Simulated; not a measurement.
# CsO3: a trial structure relaxed, part 3 of 4

Aim: relax CsO3 from this start, Ni3Sn (D0_19) type (P6_3/mmc, No. 194), and see where it ends.

DFT PBE, scalar-relativistic, plane waves, PAW. Earlier steps stand in the parts before.

### Step 4. Relaxation repeated from the new cell (candidate A)

input.yaml

```yaml
crystal:
  lattice:
    - [6.1853132344, 0.0, 0.0]
    - [-3.0926566172, 5.3566383914, 0.0]
    - [0.0, 0.0, 4.7699653411]
  atoms:
    - { symbol: Cs, position: [0.3333333333, 0.6666666667, 0.25] }
    - { symbol: Cs, position: [0.6666666667, 0.3333333333, 0.75] }
    - { symbol: O, position: [0.8874555546, 0.7749111092, 0.25], spin: 1.64 }
    - { symbol: O, position: [0.1125444454, 0.8874555546, 0.75], spin: 1.64 }
    - { symbol: O, position: [0.2250888908, 0.1125444454, 0.25], spin: 1.64 }
    - { symbol: O, position: [0.1125444454, 0.2250888908, 0.75], spin: 1.64 }
    - { symbol: O, position: [0.8874555546, 0.1125444454, 0.25], spin: 1.64 }
    - { symbol: O, position: [0.7749111092, 0.8874555546, 0.75], spin: 1.64 }
basis:
  ecutwfc: 420
kpoints:
  mp_grid: { grid: [6, 6, 8] }
hamiltonian:
  xc: pbe
scf:
  occupations: { method: gaussian, width: 0.1 }
output:
  forces: true
  stress: true
  eigenvalues: true
  populations: true
magnetization:
  spin_polarized: true
relax:
  adjacent_minimum: "off"
  f_tol: 0.01
  max_steps: 80
  cell: { stress_tol: 0.05 }
```

Launch:

```
dft run input.yaml --threads 1 --pin off --max-ram 2560MiB --backend cpu --events-out ev --progress --plain --runs-dir out
```

Log:

```text
Warning: RAYON_NUM_THREADS=1 ignored (pool sized by the plan → 1); use --threads N
Engine: dft, x86_64-unknown-linux-gnu
Pseudopotentials: kind: paw
Pseudopotential: Cs, paw, valence charge 9, recommended cutoff 420 eV (normal), Cs.paw
Pseudopotential: O, paw, valence charge 6, recommended cutoff 420 eV (normal), O.paw
Functional definition: PBE
  parameter kappa = 0.804
  parameter beta = 0.06672455060314922
  exchange = pbe_x(kappa = kappa, mu = beta*pi^2/3)
  correlation = pbe_c(beta = beta)
Crystal: 8 atoms, lattice volume = 158.041 Å³
Basis set: ecut = 420 eV, 3033 PW (Γ), exchange–correlation on 90×90×64 points (8 copies of the dense FFT grid, shifted against one another)
Bands: 40, of which v1, the nominal top of the filled ones, is band 27 counted from 1 (26 counted from 0)
Symmetry: 24 space group operations
Space group: P63/mmc (ITA 194), of the structure as read, at distance tolerance 5.4e-5 Å
Magnetic group: BNS 194.263 (UNI 1493), of the structure as read, at distance tolerance 5.4e-5 Å
k-points: 35 of 288
Non-local potential: Cs, projectors of the file, l = 0: 3, l = 1: 2, l = 2: 2, l = 3: 2
Non-local potential: O, projectors of the file, l = 0: 2, l = 1: 2, l = 2: 1
PAW form: soft (Blöchl's): semilocal exchange-correlation on the pseudo side does not see the compensation charge
PAW one-centre angular grid: Cs, 194 points (default); XC on 64 Gauss nodes
PAW one-centre angular grid: O, 110 points (default); XC on 64 Gauss nodes
Initial density: superposition of atomic densities (chi_scale 0.1, normalization cell, long waves kept (reshape's long-wave potential 0.03 eV rms))
Starting moments: Σ|m| = 9.84 μB on 6 of 8 sites
Initial wavefunctions: pseudopotential atomic-orbital guess
Functional: x = pbe(κ = 0.804, μ = 0.2195149727645171), c = pbe(β = 0.06672455060314922)
SCF iter   1: F=—  HF=-14732.932183 eV  |F-HF|=—  |Δ(HF+E_count)|=         —  Δρ=5.07e-2 (↑4.32e-2 ↓5.07e-2)  dr2=2.39e1  dr2_m=3.53e-1  M=9.774 μB ∫|m|=9.785 μB  β_m=0.30  ethr=3.10e-3  ⟨swp⟩=9.7  Hψ=13806  notcnv=0
preconditioner: auto → Kerker (q_TF=auto, 2.281 Å⁻¹)  [metal: Δε(μ)=0.004 eV  Ē_g=10.640 eV  σ=0.100 eV  W_gap=0.02  n_scr=26 (ndim 8)  ℏωp=20.9 eV  f_vac=0.000  D(μ)=3.38/eV (n_scr^D=20)]
spin=Collinear: Kerker preconditioning applied to the charge; magnetization (m = ρ↑ − ρ↓) channel mixes plain (no charge-response kernel on spin).
SCF iter   2: F=—  HF=-14729.639255 eV  |F-HF|=—  |Δ(HF+E_count)|=    3.29e0  Δρ=3.23e-2 (↑1.91e-2 ↓3.23e-2)  dr2=9.35e0  dr2_m=3.25e-1  M=10.000 μB ∫|m|=10.018 μB  β_m=1.00  ethr=3.10e-3  ⟨swp⟩=2.8  Hψ=5680  notcnv=0  defer=349
SCF iter   3: F=—  HF=-14727.603599 eV  |F-HF|=—  |Δ(HF+E_count)|=    2.04e0  Δρ=1.47e-2 (↑1.47e-2 ↓1.02e-2)  dr2=2.57e0  dr2_m=5.05e-2  M=10.000 μB ∫|m|=10.051 μB  β_m=1.00  ethr=3.10e-3  ⟨swp⟩=3.5  Hψ=5318  notcnv=0  defer=349
SCF iter   4: F=—  HF=-14726.513021 eV  |F-HF|=—  |Δ(HF+E_count)|=    1.09e0  Δρ=1.47e-2 (↑1.47e-2 ↓1.05e-2)  dr2=6.77e-1  dr2_m=1.75e-2  M=10.000 μB ∫|m|=10.063 μB  β_m=1.00  ethr=3.10e-3  ⟨swp⟩=3.0  Hψ=5787  notcnv=0  defer=349
SCF iter   5: F=—  HF=-14726.473357 eV  |F-HF|=—  |Δ(HF+E_count)|=   3.97e-2  Δρ=6.24e-3 (↑6.24e-3 ↓4.50e-3)  dr2=1.31e-1  dr2_m=3.66e-3  M=10.000 μB ∫|m|=10.064 μB  β_m=1.00  ethr=1.25e-3  ⟨swp⟩=2.1  Hψ=4760  notcnv=0  defer=351
SCF iter   6: F=—  HF=-14726.561262 eV  |F-HF|=—  |Δ(HF+E_count)|=   8.79e-2  Δρ=3.67e-3 (↑3.67e-3 ↓2.96e-3)  dr2=9.35e-2  dr2_m=5.94e-4  M=10.000 μB ∫|m|=10.065 μB  β_m=0.30  ethr=2.42e-4  ⟨swp⟩=2.5  Hψ=5274  notcnv=0  defer=351
SCF iter   7: F=—  HF=-14726.555576 eV  |F-HF|=—  |Δ(HF+E_count)|=   5.69e-3  Δρ=1.24e-3 (↑1.00e-3 ↓1.24e-3)  dr2=7.50e-3  dr2_m=8.68e-5  M=10.000 μB ∫|m|=10.065 μB  β_m=1.00  ethr=1.73e-4  ⟨swp⟩=2.2  Hψ=4368  notcnv=0  defer=351
SCF iter   8: F=—  HF=-14726.567079 eV  |F-HF|=—  |Δ(HF+E_count)|=   1.15e-2  Δρ=7.76e-4 (↑7.76e-4 ↓6.56e-4)  dr2=1.99e-3  dr2_m=4.96e-5  M=10.000 μB ∫|m|=10.066 μB  β_m=1.00  ethr=1.39e-5  ⟨swp⟩=2.2  Hψ=4483  notcnv=0  defer=351
SCF iter   9: F=—  HF=-14726.573302 eV  |F-HF|=—  |Δ(HF+E_count)|=   6.22e-3  Δρ=3.74e-4 (↑3.74e-4 ↓3.21e-4)  dr2=1.26e-3  dr2_m=3.44e-6  M=10.000 μB ∫|m|=10.066 μB  β_m=0.30  ethr=3.69e-6  ⟨swp⟩=2.0  Hψ=4332  notcnv=0  defer=351
SCF iter  10: F=—  HF=-14726.576034 eV  |F-HF|=—  |Δ(HF+E_count)|=   2.73e-3  Δρ=2.73e-4 (↑2.58e-4 ↓2.73e-4)  dr2=6.65e-4  dr2_m=2.77e-6  M=10.000 μB ∫|m|=10.066 μB  β_m=0.30  ethr=2.32e-6  ⟨swp⟩=1.0  Hψ=2449  notcnv=0  defer=351
Mixer restart at iter 10: flushing history
spin-set hold released at iteration 10 (settled: charge residual and site-moment steps within their bounds): the magnetisation degrees of freedom join the quasi-Newton model from the next iteration; the mixer history was flushed
SCF iter  11: F=—  HF=-14726.577359 eV  |F-HF|=—  |Δ(HF+E_count)|=   1.33e-3  Δρ=1.89e-4 (↑1.38e-4 ↓1.89e-4)  dr2=3.82e-4  dr2_m=5.14e-6  M=10.000 μB ∫|m|=10.067 μB  β_m=0.65  ethr=1.23e-6  ⟨swp⟩=1.4  Hψ=2953  notcnv=0  defer=351
SCF iter  12: F=—  HF=-14726.578730 eV  |F-HF|=—  |Δ(HF+E_count)|=   1.37e-3  Δρ=6.31e-5 (↑6.31e-5 ↓6.08e-5)  dr2=8.97e-5  dr2_m=1.53e-6  M=10.000 μB ∫|m|=10.067 μB  β_m=0.74  ethr=7.08e-7  ⟨swp⟩=2.0  Hψ=3782  notcnv=0  defer=351
SCF iter  13: F=—  HF=-14726.578743 eV  |F-HF|=—  |Δ(HF+E_count)|=   1.28e-5  Δρ=3.85e-5 (↑3.85e-5 ↓3.61e-5)  dr2=4.07e-5  dr2_m=1.42e-7  M=10.000 μB ∫|m|=10.067 μB  β_m=0.87  ethr=1.66e-7  ⟨swp⟩=1.0  Hψ=2449  notcnv=0  defer=351
SCF iter  14: F=—  HF=-14726.578741 eV  |F-HF|=—  |Δ(HF+E_count)|=   1.28e-6  Δρ=1.35e-5 (↑1.02e-5 ↓1.35e-5)  dr2=3.05e-7  dr2_m=1.55e-7  M=10.000 μB ∫|m|=10.067 μB  β_m=0.94  ethr=7.54e-8  ⟨swp⟩=2.0  Hψ=3786  notcnv=0  defer=351
SCF iter  15: F=-14726.578742 eV  HF=-14726.578742 eV  |F-HF|=1.98e-9  |Δ(HF+E_count)|=   1.99e-7  Δρ=2.22e-6 (↑2.22e-6 ↓1.15e-6)  dr2=1.21e-8  dr2_m=1.18e-9  M=10.000 μB ∫|m|=10.067 μB  ethr=1.85e-10  ⟨swp⟩=11.8  Hψ=15110  notcnv=0
SCF 1 converged in 15 iterations: F = -14726.578742 eV  dr2 = 1.21e-8
relax step   1: F+E_penalty+E_count = -14726.57874153 eV  Δ(F+E_penalty+E_count) = +0.000e0 eV  max|allowed force component| = 7.727e-4 eV/Å  Δτ_max = 0.0000 Å  P = -0.015 GPa  Ω = 158.041 Å³  (15 SCF iters, dr2 threshold 1.00e-7 eV, accepted)
Initial density: handed on by an earlier stage of this run
Starting moments: Σ|m| = 9.84 μB on 6 of 8 sites; this step starts from the density that it was given
Initial wavefunctions: pseudopotential atomic-orbital guess (no wavefunctions were taken with the density)
iter 1 solved again at ethr=2.91e-7 eV; its pass at ethr=3.10e-3 eV (dr2=1.57e-4 eV) is discarded
SCF iter   1: F=—  HF=-14726.578741 eV  |F-HF|=—  |Δ(HF+E_count)|=         —  Δρ=2.19e-6 (↑2.19e-6 ↓1.17e-6)  dr2=1.19e-8  dr2_m=1.09e-9  M=10.000 μB ∫|m|=10.067 μB  β_m=0.30  ethr=2.91e-7  ⟨swp⟩=3.1  Hψ=20920  notcnv=0
eigensolver tolerance schedule: the retry pair's looser diagonalisation over-reported the residual by 13221.25 of it (diagonalisation noise at an unbounded share of the residual, at the tolerance the schedule requests for it); recorded, not acted on — ethr = c·dr2/N_el stays at c = 1.0e-1
preconditioner: auto → Resta (q_TF=auto, 2.281 Å⁻¹)  ε∞=3.9  [insulator: Δε(μ)=0.219 eV  Ē_g=12.774 eV  σ=0.100 eV  W_gap=0.55  n_scr=26 (ndim 8)  ℏωp=21.7 eV  f_vac=0.039  D(μ)=2.25/eV (n_scr^D=8)  ε∞_Penn≈3.9]
spin=Collinear: Resta preconditioning applied to the charge; magnetization (m = ρ↑ − ρ↓) channel mixes plain (no charge-response kernel on spin).
SCF iter   2: F=—  HF=-14726.578742 eV  |F-HF|=—  |Δ(HF+E_count)|=   2.40e-7  Δρ=1.38e-6 (↑1.38e-6 ↓8.43e-7)  dr2=5.67e-9  dr2_m=5.61e-10  M=10.000 μB ∫|m|=10.067 μB  β_m=0.58  ethr=2.20e-11  ⟨swp⟩=3.0  Hψ=5476  notcnv=0
SCF iter   3: F=—  HF=-14726.578742 eV  |F-HF|=—  |Δ(HF+E_count)|=   4.44e-9  Δρ=2.81e-7 (↑2.79e-7 ↓2.81e-7)  dr2=5.32e-10  dr2_m=2.47e-11  M=10.000 μB ∫|m|=10.067 μB  β_m=0.72  ethr=1.05e-11  ⟨swp⟩=2.1  Hψ=4381  notcnv=0
SCF iter   4: F=-14726.578742 eV  HF=-14726.578742 eV  |F-HF|=1.64e-11  |Δ(HF+E_count)|=  5.77e-10  Δρ=5.42e-8 (↑4.58e-8 ↓5.42e-8)  dr2=2.14e-11  dr2_m=3.97e-13  M=10.000 μB ∫|m|=10.067 μB  ethr=1.00e-12  ⟨swp⟩=4.3  Hψ=11183  notcnv=0
SCF 2 converged in 4 iterations: F = -14726.578742 eV  dr2 = 2.14e-11
relax step   2: F+E_penalty+E_count = -14726.57874154 eV  Δ(F+E_penalty+E_count) = -4.959e-9 eV  max|allowed force component| = 7.669e-4 eV/Å  Δτ_max = 0.0000 Å  P = -0.015 GPa  Ω = 158.041 Å³  stress off target by 1.95e-2 GPa  SCF on the basis re-selected at this cell (its energy is not comparable with the rows above)  (4 SCF iters)
basis re-selected at this cell: Δ(F+E_penalty+E_count) = -4.959e-9 eV, ΔP = +0.000 GPa vs the last step (what re-selecting the basis moved, of the pressure what is left beyond the Pulay correction that the steps carried, after the strain that the cell walked since its last selection, with what the two solves' SCF thresholds leave and, on support functions, any second-order correction that the steps lacked; it is no measure of the basis error at this ecutwfc). This SCF's stress stands 1.95e-2 GPa from its target on what of the cell is left free (relax.cell.stress_tol is 5.00e-2 GPa) and its largest allowed force component is 7.67e-4 eV/Å (relax.f_tol is 1.00e-2 eV/Å): within both
SCF converged after 4 iterations
Magnetization: 10.0000 μB (32.0000 up, 22.0000 down)
Absolute magnetization: 10.0671 μB (∫|ρ↑−ρ↓|, with the PAW one-centre terms)
Spin contamination: 0.0445 ħ² per cell (⟨S²⟩ above its minimum at these occupations)
Per-site moments (μB) at R_I (Å): [(0.027898339876690763, 1.2979483767010302), (0.027898339876690305, 1.2979483767010302), (1.4911251089928172, 0.8614517763973094), (1.4911251089928181, 0.861451776397309), (1.4911251089928186, 0.861451776397309), (1.4911251089928172, 0.861451776397309), (1.491125108992819, 0.861451776397309), (1.491125108992819, 0.861451776397309)]
Free energy (F): -14726.578742 eV
Harris-Foulkes:  -14726.578742 eV  (|F-HF|=1.64e-11)
Internal energy: -14726.567481 eV  (E = F + TS)
E sigma→0 (E₀):  -14726.573112 eV
Entropy (-TS):   -0.011260 eV (-1.408 meV/atom)
Fermi energy:    3.460370 eV
--- Per-component energies (eV) ---
  E_band       = -226.312452
  E_kinetic    = 1291.883495
  E_local      = -2999.943798  (includes V_loc(G=0)·N_el)
  E_nonlocal   = 357.882276
  E_hartree    = 1086.239805
  E_xc         = -778.283656
  E_vxc        = -799.794187  (∫ρ·V_xc dr)
  E_paw        = -11075.356653  (= ΣΔE_a)
  E_vpaw       = -248.833429  (= ΣTr[D̂ρ^β])
  E_aug_tail   = 0.013537  (compensation charges beyond the density's cutoff)
  E_ewald      = -2609.002487
  E_smearing   = -0.011260  (= −TS)
  E_closure    = -0.000000  (closes the sum)
  Σ components = -14726.578742   (vs F -14726.578742, Δ=0.00e0)
--- Forces (eV/Å), atoms counted from 1 ---
  atom   1  Cs    -0.00000000     0.00000000     0.00000000
  atom   2  Cs    -0.00000000    -0.00000000    -0.00000000
  atom   3  O     -0.00000000     0.00076688     0.00000000
  atom   4  O     -0.00066414     0.00038344     0.00000000
  atom   5  O     -0.00066414    -0.00038344    -0.00000000
  atom   6  O     -0.00000000    -0.00076688    -0.00000000
  atom   7  O      0.00066414    -0.00038344    -0.00000000
  atom   8  O      0.00066414     0.00038344     0.00000000
  max |Σ_I F_I| component: 1.02e-17 eV/Å
--- Stress (GPa, compression-positive) ---
       -0.012616       0.000000       0.000000
        0.000000      -0.012616       0.000000
        0.000000       0.000000      -0.019475
  P = ⅓ Tr σ = -0.0149 GPa (-0.149 kbar)
--- Band table (eV; the first three rows and the last of 70) ---
  k-point 0 ↑: bands = ["-16.7185", "-16.4217", "-15.5581", "-14.7620", "-13.8231", "-13.8231", "-13.3033", "-13.3033", "-3.8536", "-3.8536", "-3.6580", "-3.2002", "-3.2002", "-3.0999", "-1.4400", "-1.2443", "-0.9647", "0.2968", "0.2968", "0.3158", "0.3158", "0.3271", "0.3271", "1.8440", "1.8827", "1.8827", "2.0063", "2.5897", "2.5897", "2.6407", "2.7628", "2.7628", "8.5041", "8.8701", "10.4207", "10.4207", "10.7452", "10.7452", "11.7286", "11.8758"]
  k-point 1 ↑: bands = ["-16.7010", "-16.4270", "-15.5371", "-14.8027", "-13.8038", "-13.8038", "-13.3236", "-13.3236", "-3.8380", "-3.8380", "-3.6648", "-3.2316", "-3.2316", "-3.1876", "-1.3638", "-1.2717", "-0.8358", "0.1614", "0.1614", "0.2794", "0.2794", "0.5393", "0.5393", "1.6921", "1.8799", "1.8799", "2.0290", "2.5922", "2.5922", "2.6152", "2.7512", "2.7512", "8.7337", "9.0857", "10.2363", "10.2363", "10.6065", "10.6065", "11.8371", "12.1465"]
  k-point 2 ↑: bands = ["-16.6536", "-16.4442", "-15.4740", "-14.9138", "-13.7488", "-13.7488", "-13.3811", "-13.3811", "-3.7885", "-3.7885", "-3.6870", "-3.3790", "-3.3193", "-3.3193", "-1.2131", "-1.2012", "-0.5940", "0.0817", "0.0817", "0.1987", "0.1987", "0.8317", "0.8317", "1.2871", "1.8357", "1.8357", "2.0948", "2.5432", "2.6044", "2.6044", "2.7222", "2.7222", "9.3637", "9.6941", "9.9545", "9.9545", "10.3102", "10.3102", "12.1524", "12.6675"]
  k-point 34 ↓: bands = ["-16.4521", "-16.4521", "-12.6949", "-12.6949", "-10.8394", "-10.8394", "-10.7756", "-10.7756", "-3.6306", "-3.6306", "-3.2340", "-3.2340", "-3.1065", "-3.1065", "1.2011", "1.2011", "1.7298", "1.7298", "1.8261", "1.8261", "2.8324", "2.8324", "4.3045", "4.3045", "4.4253", "4.4253", "4.6642", "4.6642", "5.2482", "5.2482", "5.4682", "5.4682", "10.5874", "10.5874", "10.6639", "10.6639", "11.6665", "11.6665", "12.7715", "12.7715"]
--- Relaxed structure (1 steps of the walk, 1 accepted, 1 SCFs on fresh bases) ---
  F+E_penalty+E_count = -14726.57874154 eV   max|allowed force component| = 7.669e-4 eV/Å   (the final SCF, on the basis selected at the relaxed cell)
  cell:  # Å, volume = 158.0408 Å³
    - [6.185313234426273, 0.0, 0.0]
    - [-3.0926566172131364, 5.356638391377246, 0.0]
    - [0.0, 0.0, 4.7699653411]
  atoms:
    - { symbol: Cs, position: [0.3333333333333333, 0.6666666666666667, 0.25000000000000006] }
    - { symbol: Cs, position: [0.6666666666666667, 0.3333333333333333, 0.7500000000000001] }
    - { symbol: O, position: [0.8874555546, 0.7749111092, 0.25000000000000006] }
    - { symbol: O, position: [0.11254444540000003, 0.8874555546, 0.7500000000000001] }
    - { symbol: O, position: [0.2250888908, 0.11254444540000001, 0.25000000000000006] }
    - { symbol: O, position: [0.11254444540000001, 0.22508889080000002, 0.7500000000000001] }
    - { symbol: O, position: [0.8874555546, 0.11254444540000001, 0.25000000000000006] }
    - { symbol: O, position: [0.7749111092, 0.8874555546, 0.7500000000000001] }
--- Löwdin populations: 8 sites ---
  site symbol       q [e]    m [muB]
     0     Cs      8.1487     0.0266
     1     Cs      8.1487     0.0266
     2      O      6.2565     1.6612
     3      O      6.2565     1.6612
     4      O      6.2565     1.6612
     5      O      6.2565     1.6612
     6      O      6.2565     1.6612
     7      O      6.2565     1.6612
  spilling = 0.003026 (of n_electrons = 54.000000)
```

It took 31 s on 1 thread of Intel Xeon 6975P-C (Granite Rapids), shared host; peak memory 0.68 GiB.

Step by step:

```
step  E - E(step 1) (eV/cell)  largest force component (eV/Å)  pressure (GPa)  volume (Å³)
   1                   0.0000                          0.0008           -0.01       158.04
   2                   0.0000                          0.0008           -0.01       158.04
```

Step 1 is the start. Step 2 repeats the geometry before it on a plane-wave basis chosen anew for that cell, so its energy need not be comparable with the rows above.

|  | before | after | change |
| --- | --- | --- | --- |
| a (Å) | 6.185 | 6.185 | 0.0 % |
| b (Å) | 6.185 | 6.185 | 0.0 % |
| c (Å) | 4.770 | 4.770 | 0.0 % |
| volume (Å³/atom) | 19.76 | 19.76 | 0.0 % |
| shortest distance (Å) | 2.088 | 2.088 | 0.0 % |
| space group (0.01 Å) | P6_3/mmc | P6_3/mmc | same |

Forces and stress were held to the start's 24 operations: a distortion of lower symmetry was not tested.

Site by site:

```csv
atom,moment in the atom's sphere (μB),Löwdin electrons
Cs1,0.03,8.15
Cs2,0.03,8.15
O3,1.49,6.26
O4,1.49,6.26
O5,1.49,6.26
O6,1.49,6.26
O7,1.49,6.26
O8,1.49,6.26
```

The Löwdin counts miss 0.16 of the 54 electrons, which the atomic orbitals do not span, so they are no charges.

(Continued in part 4 of 4.)
